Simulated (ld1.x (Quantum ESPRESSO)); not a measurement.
**Pseudopotential generation for zinc: ultrasoft, LDA (PW92)**

Aim: build the potential from the settings below, then test how well it stands in for the atom: other configurations, scattering, ghost states and the plane-wave cutoff that it needs.

Method: ld1.x (Quantum ESPRESSO) 7.5, LDA (PW92), scalar-relativistic.

### 1 The atom and the settings

Typed settings, in words:

| Property | Result |
| --- | --- |
| element | zinc (Zn, Z = 30) |
| type | ultrasoft |
| frozen core | [Ar] |
| valence charge | 12 |
| reference configuration | 3d10 4s2 4p0 |
| partial waves | 4s (bound): rcut 2.45, rcutus 2.60 bohr; 4s channel at 0.15 Ry: rcut 2.45, rcutus 2.60 bohr; 4p (bound, empty): rcut 2.20, rcutus 3.10 bohr; 4p channel at 2.95 Ry: rcut 2.20, rcutus 3.10 bohr; 3d (bound): rcut 0.85, rcutus 1.00 bohr; 3d channel at -0.1 Ry: rcut 0.85, rcutus 1.00 bohr |
| local potential | all-electron potential smoothed inside 0.80 bohr (lloc = -2) |
| core correction | Bessel-smoothed model core, default radius (core density twice the valence density) |
| augmentation charge | PSQ, inside the norm-conserving radii |

### 2 Generation

Contents of Zn.in:

```
 &input
   title='Zn', zed=30., rel=1, dft='PW', iswitch=3,
   config='[Ar] 3d10 4s2 4p0',
   nld=3, rlderiv=3.35, eminld=-3.0, emaxld=5.0, deld=0.02
 /
 &inputp
   pseudotype=3, tm=.true., lloc=-2, rcloc=0.80,
   nlcc=.true., new_core_ps=.true.,
   which_augfun='PSQ', rmatch_augfun_nc=.true.,
   file_pseudopw='Zn.UPF', file_wfcaegen='ae.wfc', file_wfcncgen='nc.wfc', file_beta='beta', file_chi='chi', file_wfcusgen='us.wfc'
 /
6
4S  1  0   2.00   0.00  2.45  2.60  0.0
4S  1  0   0.00   0.15  2.45  2.60  0.0
4P  2  1   0.00   0.00  2.20  3.10  0.0
4P  2  1   0.00   2.95  2.20  3.10  0.0
3D  3  2  10.00   0.00  0.85  1.00  0.0
3D  3  2   0.00  -0.10  0.85  1.00  0.0
 &test
   configts(1)='3d10 4s2 4p0'
 /
```

Run with:

```console
ld1.x < Zn.in > Zn.out
```

Output in Zn.out (without the banner and most projector matrices):

```text
     Program LD1 v.7.5
     --------------------------- All-electron run ----------------------------

     Zn
     scalar relativistic calculation

     atomic number is 30.00
     dft =PW   lsd =0 sic =0 latt =0  beta=0.20 tr2=1.0E-14
     Exchange-correlation= PW
                           (   1   4   0   0   0   0   0)
     mesh =1201 r(mesh) =  99.36527 a.u. xmin = -7.00 dx = 0.01250
     1 Ry =  13.60569312 eV, c = 137.03599908

     n l     nl                  e(Ry)          e(Ha)          e(eV)
     1 0     1S 1( 2.00)      -698.7668      -349.3834     -9507.2061
     2 0     2S 1( 2.00)       -84.9771       -42.4885     -1156.1722
     2 1     2P 1( 6.00)       -73.7524       -36.8762     -1003.4524
     3 0     3S 1( 2.00)        -9.4539        -4.7270      -128.6270
     3 1     3P 1( 6.00)        -6.1197        -3.0599       -83.2634
     3 2     3D 1(10.00)        -0.7662        -0.3831       -10.4246
     4 0     4S 1( 2.00)        -0.4571        -0.2286        -6.2195
     4 1     4P 1( 0.00)        -0.0904        -0.0452        -1.2296

     final scf error:  5.8E-15 reached in  34 iterations

     Etot =   -3586.640087 Ry,   -1793.320044 Ha,  -48798.724372 eV

     Ekin =    3642.273398 Ry,    1821.136699 Ha,   49555.654122 eV
     Encl =   -8648.411760 Ry,   -4324.205880 Ha, -117667.636403 eV
     Eh   =    1557.030336 Ry,     778.515168 Ha,   21184.476938 eV
     Exc  =    -137.532062 Ry,     -68.766031 Ha,   -1871.219029 eV

     normalization and overlap integrals

     s(1S/1S) =  1.000000  <r> =   0.0504  <r2> =    0.0034  r(max) =   0.0329
     s(2S/2S) =  1.000000  <r> =   0.2266  <r2> =    0.0606  r(max) =   0.1894
     s(2P/2P) =  1.000000  <r> =   0.1985  <r2> =    0.0483  r(max) =   0.1513
     s(3S/3S) =  1.000000  <r> =   0.6823  <r2> =    0.5385  r(max) =   0.5908
     s(3P/3P) =  1.000000  <r> =   0.7141  <r2> =    0.6034  r(max) =   0.5908
     s(3D/3D) =  1.000000  <r> =   0.9119  <r2> =    1.1331  r(max) =   0.5620
     s(4S/4S) =  1.000000  <r> =   2.6304  <r2> =    8.1232  r(max) =   2.0882
     s(4P/4P) =  1.000000  <r> =   4.1512  <r2> =   21.1518  r(max) =   3.0383

     ------------------------ End of All-electron run ------------------------

     --------------------- Generating US pseudopotential ---------------------

      Generating local potential from pseudized AE potential:
      Matching radius rcloc =   0.8000
      Enforcing V''(0)=0 (lloc=-2)

      Local pseudo, rcloc= 0.798 Estimated cut-off energy=    49.50 Ry

      Computing core charge for nlcc:

       r > 0.33 : true rho core
      Core charge pseudized with two Bessel functions
      Integrated core pseudo-charge :  14.17
      Wfc-us  4S rcutus= 2.583  Estimated cut-off energy=     7.04 Ry
      Wfc-us  4S rcutus= 2.583  Estimated cut-off energy=     8.72 Ry
      Wfc-us  4P rcutus= 3.077  Estimated cut-off energy=     7.92 Ry
      Wfc-us  4P rcutus= 3.077  Estimated cut-off energy=     7.46 Ry
      Wfc-us  3D rcutus= 0.999  Estimated cut-off energy=   115.01 Ry
      Wfc-us  3D rcutus= 0.999  Estimated cut-off energy=   118.50 Ry

     Q pseudized with Bessel functions
     Expected ecutrho=     595.4088 due to l1=  2   l2=  2

     ------------------- End of pseudopotential generation -------------------

     [... the all-electron block is printed once more ...]


     Computing logarithmic derivative in   3.33700
     Computing logarithmic derivative in   3.33700
     Computing the partial wave expansion
     R is outside the sphere for l=    0 j= 0.00
     R is outside the sphere for l=    0 j= 0.00
     R is outside the sphere for l=    1 j= 0.00
     R is outside the sphere for l=    1 j= 0.00
     R is outside the sphere for l=    2 j= 0.00
     R is outside the sphere for l=    2 j= 0.00

     ---------------------- Testing the pseudopotential ----------------------

     Zn
     scalar relativistic calculation

     atomic number is 30.00   valence charge is 12.00
     dft =PW   lsd =0 sic =0 latt =0  beta=0.20 tr2=1.0E-14
     mesh =1201 r(mesh) =  99.36527 xmin = -7.00 dx = 0.01250

     n l     nl             e AE (Ry)        e PS (Ry)    De AE-PS (Ry)
     3 2     3D   1(10.00)       -0.76619       -0.76620        0.00001
     1 0     4S   1( 2.00)       -0.45713       -0.45713        0.00000
     2 1     4P   1( 0.00)       -0.09037       -0.09037        0.00000

     eps = 6.1E-15  iter =  6

     Etot =   -3586.640087 Ry,   -1793.320044 Ha,  -48798.724372 eV
     Etotps =  -178.762910 Ry,     -89.381455 Ha,   -2432.193297 eV

     Ekin =      95.422936 Ry,      47.711468 Ha,    1298.295182 eV
     Encl =    -346.974522 Ry,    -173.487261 Ha,   -4720.828864 eV
     Ehrt =     121.436965 Ry,      60.718483 Ha,    1652.234080 eV
     Ecxc =     -78.647980 Ry,     -39.323990 Ha,   -1070.060283 eV
     (Ecc =     -51.508153 Ry,     -25.754076 Ha,    -700.804119 eV)
     Epseu=      29.999691 Ry,      14.999845 Ha,     408.166588 eV

     ---------------------- End of pseudopotential test ----------------------
```

Run time: 2 s. Hardware: 1 thread of Neoverse-V1, shared host. (Generation and the later configuration tests together.)

All-electron and pseudo partial waves u(r) = r·R(r), from the program's wave files:

| r (bohr) | 4p AE | 4p PS |
| --- | --- | --- |
| 0.155 | 0.0857 | 0.0052 |
| 0.310 | -0.0702 | 0.0207 |
| 0.465 | -0.1613 | 0.0455 |
| 0.620 | -0.1488 | 0.0783 |
| 0.775 | -0.0813 | 0.1174 |
| 0.930 | 0.0046 | 0.1608 |
| 1.085 | 0.0907 | 0.2065 |
| 1.240 | 0.1694 | 0.2523 |
| 1.395 | 0.2382 | 0.2966 |
| 1.550 | 0.2967 | 0.3376 |
| 1.705 | 0.3455 | 0.3744 |
| 1.860 | 0.3856 | 0.4061 |
| 2.015 | 0.4179 | 0.4324 |
| 2.170 | 0.4436 | 0.4535 |
| 2.325 | 0.4633 | 0.4697 |
| 2.480 | 0.4779 | 0.4816 |
| 2.635 | 0.4881 | 0.4898 |
| 2.790 | 0.4944 | 0.4950 |
| 2.945 | 0.4975 | 0.4975 |
| 3.100 | 0.4976 | 0.4976 |
| 3.255 | 0.4953 | 0.4953 |
| 3.410 | 0.4909 | 0.4909 |
| 3.565 | 0.4847 | 0.4847 |
| 3.720 | 0.4770 | 0.4770 |
| 3.875 | 0.4681 | 0.4681 |
| 4.030 | 0.4581 | 0.4581 |

### 3 Configuration tests

Contents of Zn.test.in:

```
 &input
   title='Zn', zed=30., rel=1, dft='PW', iswitch=2,
   config='[Ar] 3d10 4s2 4p0'
 /
 &test
   file_pseudo='Zn.UPF', nconf=10,
   configts(1)='3d10 4s2 4p0',
   configts(2)='3d10 4s1 4p0',
   configts(3)='3d10 4s0 4p0',
   configts(4)='3d9 4s0 4p0',
   configts(5)='3d10 4s1 4p1',
   configts(6)='3d8 4s0 4p0',
   configts(7)='3d9 4s2 4p1',
   configts(8)='3d10 4s1.5 4p0',
   configts(9)='3d10 4s1 4p0', lsdts(9)=1,
   configts(10)='3d9 4s0 4p0', lsdts(10)=1
 /
```

Run with:

```console
ld1.x < Zn.test.in > Zn.test.out
```

Zn.test.out, the pseudopotential blocks:

```text
     ---------------------- Testing the pseudopotential ----------------------

     Zn
     scalar relativistic calculation

     atomic number is 30.00   valence charge is 12.00
     dft =PW   lsd =0 sic =0 latt =0  beta=0.20 tr2=1.0E-14
     mesh =1201 r(mesh) =  99.36527 xmin = -7.00 dx = 0.01250

     n l     nl             e AE (Ry)        e PS (Ry)    De AE-PS (Ry)
     3 2     3D   1(10.00)       -0.76619       -0.76620        0.00001
     1 0     4S   1( 2.00)       -0.45713       -0.45713        0.00000
     2 1     4P   1( 0.00)       -0.09037       -0.09037        0.00000

     eps = 6.1E-15  iter =  6

     Etot =   -3586.640087 Ry,   -1793.320044 Ha,  -48798.724372 eV
     Etotps =  -178.762910 Ry,     -89.381455 Ha,   -2432.193297 eV

     Ekin =      95.422936 Ry,      47.711468 Ha,    1298.295182 eV
     Encl =    -346.974522 Ry,    -173.487261 Ha,   -4720.828864 eV
     Ehrt =     121.436965 Ry,      60.718483 Ha,    1652.234080 eV
     Ecxc =     -78.647980 Ry,     -39.323990 Ha,   -1070.060283 eV
     (Ecc =     -51.508153 Ry,     -25.754076 Ha,    -700.804119 eV)
     Epseu=      29.999691 Ry,      14.999845 Ha,     408.166588 eV

     ---------------------- End of pseudopotential test ----------------------

     ---------------------- Testing the pseudopotential ----------------------

     Zn
     [...]
     n l     nl             e AE (Ry)        e PS (Ry)    De AE-PS (Ry)
     3 2     3D   1(10.00)       -1.47890       -1.47837       -0.00052
     1 0     4S   1( 1.00)       -1.05408       -1.05607        0.00199
     2 1     4P   1( 0.00)       -0.58749       -0.58854        0.00105

     eps = 3.0E-15  iter = 11

     Etot =   -3585.891572 Ry,   -1792.945786 Ha,  -48788.540306 eV
     Etotps =  -178.013510 Ry,     -89.006755 Ha,   -2421.997192 eV
     dEtot_ae =       0.748515 Ry
     dEtot_ps =       0.749400 Ry,   Delta E=      -0.000885 Ry

     [...]
     ---------------------- End of pseudopotential test ----------------------

     ---------------------- Testing the pseudopotential ----------------------

     Zn
     [...]
     n l     nl             e AE (Ry)        e PS (Ry)    De AE-PS (Ry)
     3 2     3D   1(10.00)       -2.29510       -2.29381       -0.00129
     1 0     4S   1( 0.00)       -1.70795       -1.71589        0.00793  !
     2 1     4P   1( 0.00)       -1.15337       -1.15932        0.00595  !

     eps = 5.6E-15  iter = 10

     Etot =   -3584.512505 Ry,   -1792.256252 Ha,  -48769.777135 eV
     Etotps =  -176.629754 Ry,     -88.314877 Ha,   -2403.170224 eV
     dEtot_ae =       2.127583 Ry
     dEtot_ps =       2.133157 Ry,   Delta E=      -0.005574 Ry

     [...]
     ---------------------- End of pseudopotential test ----------------------

     ---------------------- Testing the pseudopotential ----------------------

     Zn
     [...]
     n l     nl             e AE (Ry)        e PS (Ry)    De AE-PS (Ry)
     3 2     3D   1( 9.00)       -3.75365       -3.78115        0.02750  !
     1 0     4S   1( 0.00)       -2.62172       -2.62648        0.00476
     2 1     4P   1( 0.00)       -1.95525       -1.94897       -0.00628  !

     eps = 1.8E-15  iter = 11

     Etot =   -3581.506690 Ry,   -1790.753345 Ha,  -48728.880937 eV
     Etotps =  -173.612281 Ry,     -86.806140 Ha,   -2362.115414 eV
     dEtot_ae =       5.133398 Ry
     dEtot_ps =       5.150629 Ry,   Delta E=      -0.017232 Ry

     [...]
     ---------------------- End of pseudopotential test ----------------------

     ---------------------- Testing the pseudopotential ----------------------

     Zn
     [...]
     n l     nl             e AE (Ry)        e PS (Ry)    De AE-PS (Ry)
     3 2     3D   1(10.00)       -0.92595       -0.92748        0.00153
     1 0     4S   1( 1.00)       -0.56160       -0.56246        0.00086
     2 1     4P   1( 1.00)       -0.16565       -0.16564       -0.00001

     eps = 1.6E-15  iter = 11

     Etot =   -3586.259154 Ry,   -1793.129577 Ha,  -48793.541509 eV
     Etotps =  -178.381486 Ry,     -89.190743 Ha,   -2427.003751 eV
     dEtot_ae =       0.380933 Ry
     dEtot_ps =       0.381425 Ry,   Delta E=      -0.000491 Ry

     [...]
     ---------------------- End of pseudopotential test ----------------------

     ---------------------- Testing the pseudopotential ----------------------

     Zn
     [...]
     n l     nl             e AE (Ry)        e PS (Ry)    De AE-PS (Ry)
     3 2     3D   1( 8.00)       -5.41533       -5.49274        0.07741  !
     1 0     4S   1( 0.00)       -3.64154       -3.63883       -0.00271
     2 1     4P   1( 0.00)       -2.87509       -2.83703       -0.03806  !

     eps = 6.3E-15  iter =  9

     Etot =   -3576.938342 Ry,   -1788.469171 Ha,  -48666.725407 eV
     Etotps =  -168.992595 Ry,     -84.496298 Ha,   -2299.261390 eV
     dEtot_ae =       9.701745 Ry
     dEtot_ps =       9.770315 Ry,   Delta E=      -0.068570 Ry

     [...]
     ---------------------- End of pseudopotential test ----------------------

     ---------------------- Testing the pseudopotential ----------------------

     Zn
     [...]
     n l     nl             e AE (Ry)        e PS (Ry)    De AE-PS (Ry)
     3 2     3D   1( 9.00)       -1.35579       -1.39703        0.04125  !
     1 0     4S   1( 2.00)       -0.65185       -0.65346        0.00161
     2 1     4P   1( 1.00)       -0.20160       -0.20004       -0.00156

     eps = 3.5E-15  iter = 18

     Etot =   -3585.731283 Ry,   -1792.865641 Ha,  -48786.359456 eV
     Etotps =  -177.836001 Ry,     -88.918000 Ha,   -2419.582055 eV
     dEtot_ae =       0.908805 Ry
     dEtot_ps =       0.926909 Ry,   Delta E=      -0.018105 Ry

     [...]
     ---------------------- End of pseudopotential test ----------------------

     ---------------------- Testing the pseudopotential ----------------------

     Zn
     [...]
     n l     nl             e AE (Ry)        e PS (Ry)    De AE-PS (Ry)
     3 2     3D   1(10.00)       -1.10725       -1.10698       -0.00026
     1 0     4S   1( 1.50)       -0.74510       -0.74574        0.00065
     2 1     4P   1( 0.00)       -0.32476       -0.32499        0.00023

     eps = 5.5E-15  iter = 15

     Etot =   -3586.340570 Ry,   -1793.170285 Ha,  -48794.649228 eV
     Etotps =  -178.463203 Ry,     -89.231601 Ha,   -2428.115568 eV
     dEtot_ae =       0.299518 Ry
     dEtot_ps =       0.299708 Ry,   Delta E=      -0.000190 Ry

     [...]
     ---------------------- End of pseudopotential test ----------------------

     ---------------------- Testing the pseudopotential ----------------------

     Zn
     [...]
     n l     nl             e AE (Ry)        e PS (Ry)    De AE-PS (Ry)
     3 2     3D   1( 5.00)       -1.48199       -1.48135       -0.00065
     1 0     4S   1( 1.00)       -1.08654       -1.08822        0.00168
     2 1     4P   1( 0.00)       -0.61514       -0.61641        0.00127
     3 2     3D   2( 5.00)       -1.46724       -1.46659       -0.00064
     1 0     4S   2( 0.00)       -1.00705       -1.00947        0.00243
     2 1     4P   2( 0.00)       -0.54592       -0.54684        0.00092

     eps = 2.6E-15  iter = 15

     Etot =   -3585.911117 Ry,   -1792.955558 Ha,  -48788.806221 eV
     Etotps =  -178.032876 Ry,     -89.016438 Ha,   -2422.260680 eV
     dEtot_ae =       0.728971 Ry
     dEtot_ps =       0.730034 Ry,   Delta E=      -0.001063 Ry

     [...]
     ---------------------- End of pseudopotential test ----------------------

     ---------------------- Testing the pseudopotential ----------------------

     Zn
     [...]
     n l     nl             e AE (Ry)        e PS (Ry)    De AE-PS (Ry)
     3 2     3D   1( 5.00)       -3.79293       -3.82090        0.02797  !
     1 0     4S   1( 0.00)       -2.63273       -2.63696        0.00423
     2 1     4P   1( 0.00)       -1.96331       -1.95584       -0.00746  !
     3 2     3D   2( 4.00)       -3.71063       -3.73793        0.02731  !
     1 0     4S   2( 0.00)       -2.60970       -2.61501        0.00530  !
     2 1     4P   2( 0.00)       -1.94644       -1.94141       -0.00502  !

     eps = 6.3E-15  iter = 18

     Etot =   -3581.527261 Ry,   -1790.763630 Ha,  -48729.160821 eV
     Etotps =  -173.633020 Ry,     -86.816510 Ha,   -2362.397587 eV
     dEtot_ae =       5.112827 Ry
     dEtot_ps =       5.129890 Ry,   Delta E=      -0.017063 Ry

     [...]
     ---------------------- End of pseudopotential test ----------------------
```

Energies count from the reference configuration 3d10 4s2 4p0; the error is all-electron less pseudo. Spin-polarised rows fill open shells by Hund's rule and count from the unpolarised reference.

```tsv
valence configuration	charge	ΔE all-electron (eV)	error AE − PS (meV)
3d10 4s1 4p0	+1	10.184	-12
3d10 4s0 4p0	+2	28.947	-76
3d9 4s0 4p0	+3	69.843	-234
3d10 4s1 4p1	0	5.183	-6.7
3d8 4s0 4p0	+4	131.999	-933
3d9 4s2 4p1	0	12.365	-246
3d10 4s1.5 4p0	+0.5	4.075	-2.6
3d10 4s1 4p0 (spin-polarised)	+1	9.918	-14
3d9 4s0 4p0 (spin-polarised)	+3	69.564	-232
```

### 4 Scattering by logarithmic derivatives

Taken from the files of the generation run. The phase is arctan(r·u′/u) with u = r·R, unwrapped, with energies in Ry. A pole is an energy at which the radial function vanishes at the test radius. The pseudo phase is shifted by a multiple of π to meet the all-electron one at the reference energy. Levels narrower than the energy grid can be missing from the poles. Left out: s, where the overlap operator is not positive , so their phases aren't trusted. The last column is the largest difference on the grid between −1 and +1 Ry.

```tsv
channel	radius (bohr)	reference (Ry)	poles AE	poles PS	window around the reference with phases within 0.05 rad (Ry)	largest difference near zero (rad)
p	3.34	-0.09	0.78	0.77, 3.85	below 3.7	0.003
d	3.34	-0.77	-0.75, 2.18	-0.75, 2.18	the whole range	0.000
```

Phases (rad) along the scan:

| E (Ry) | p AE | p PS | d AE | d PS |
| --- | --- | --- | --- | --- |
| -3.00 | 1.390 | 1.389 | 1.403 | 1.403 |
| -2.52 | 1.371 | 1.370 | 1.389 | 1.389 |
| -2.04 | 1.345 | 1.344 | 1.370 | 1.370 |
| -1.56 | 1.305 | 1.304 | 1.343 | 1.343 |
| -1.08 | 1.233 | 1.232 | 1.294 | 1.294 |
| -0.60 | 1.050 | 1.049 | -1.833 | -1.833 |
| -0.12 | -0.029 | -0.029 | -1.965 | -1.965 |
| 0.36 | -1.358 | -1.360 | -2.247 | -2.247 |
| 0.84 | -1.590 | -1.593 | -3.466 | -3.466 |
| 1.32 | -1.712 | -1.717 | -4.400 | -4.400 |
| 1.80 | -1.857 | -1.865 | -4.625 | -4.625 |
| 2.28 | -2.233 | -2.252 | -4.732 | -4.732 |
| 2.76 | -3.750 | -3.755 | -4.816 | -4.817 |
| 3.24 | -4.396 | -4.400 | -4.926 | -4.926 |
| 3.72 | -4.559 | -4.600 | -5.192 | -5.192 |
| 4.20 | -4.636 | -7.727 | -6.628 | -6.622 |
| 4.68 | -4.684 | -7.799 | -7.519 | -7.518 |

### 5 Plane-wave convergence, by spherical Bessel functions

A separate test, outside the generator: the pseudo-atom's Hamiltonian at the reference potential is diagonalised in spherical Bessel functions j_l(qr) that vanish at 20 bohr, with q² up to the cutoff.

No cutoffs are read. The overlap operator is not positive in s (lowest eigenvalue -0.154), so the test is not defined there. The ghost test is not conclusive.

### 6 Summary of results

| quantity | value |
| --- | --- |
| cutoffs | not determined |
| bound ghosts | not determined |
| largest test error (AE − PS), unpolarised tests | -933 meV, for 3d8 4s0 4p0 |
| largest phase difference near zero energy, channels read | 0.003 rad |
| lowest eigenvalue of the overlap (Bessel basis) | -0.154 (s) |
| density cutoff estimated by the generator | 595 Ry |

The overlap operator is not positive definite in s, so a plane-wave run would break down once the basis is large enough. By total energies transferability is poor: the largest error is 933 meV on 132.0 eV, for 3d8 4s0 4p0. That test lies far up in energy; among those under 40 eV, nearer to bonding, the largest error is 246 meV. No cutoffs are read. Ghosts could not be judged. Near zero energy the phases of the channels with partial waves that could be evaluated agree within 0.003 rad.
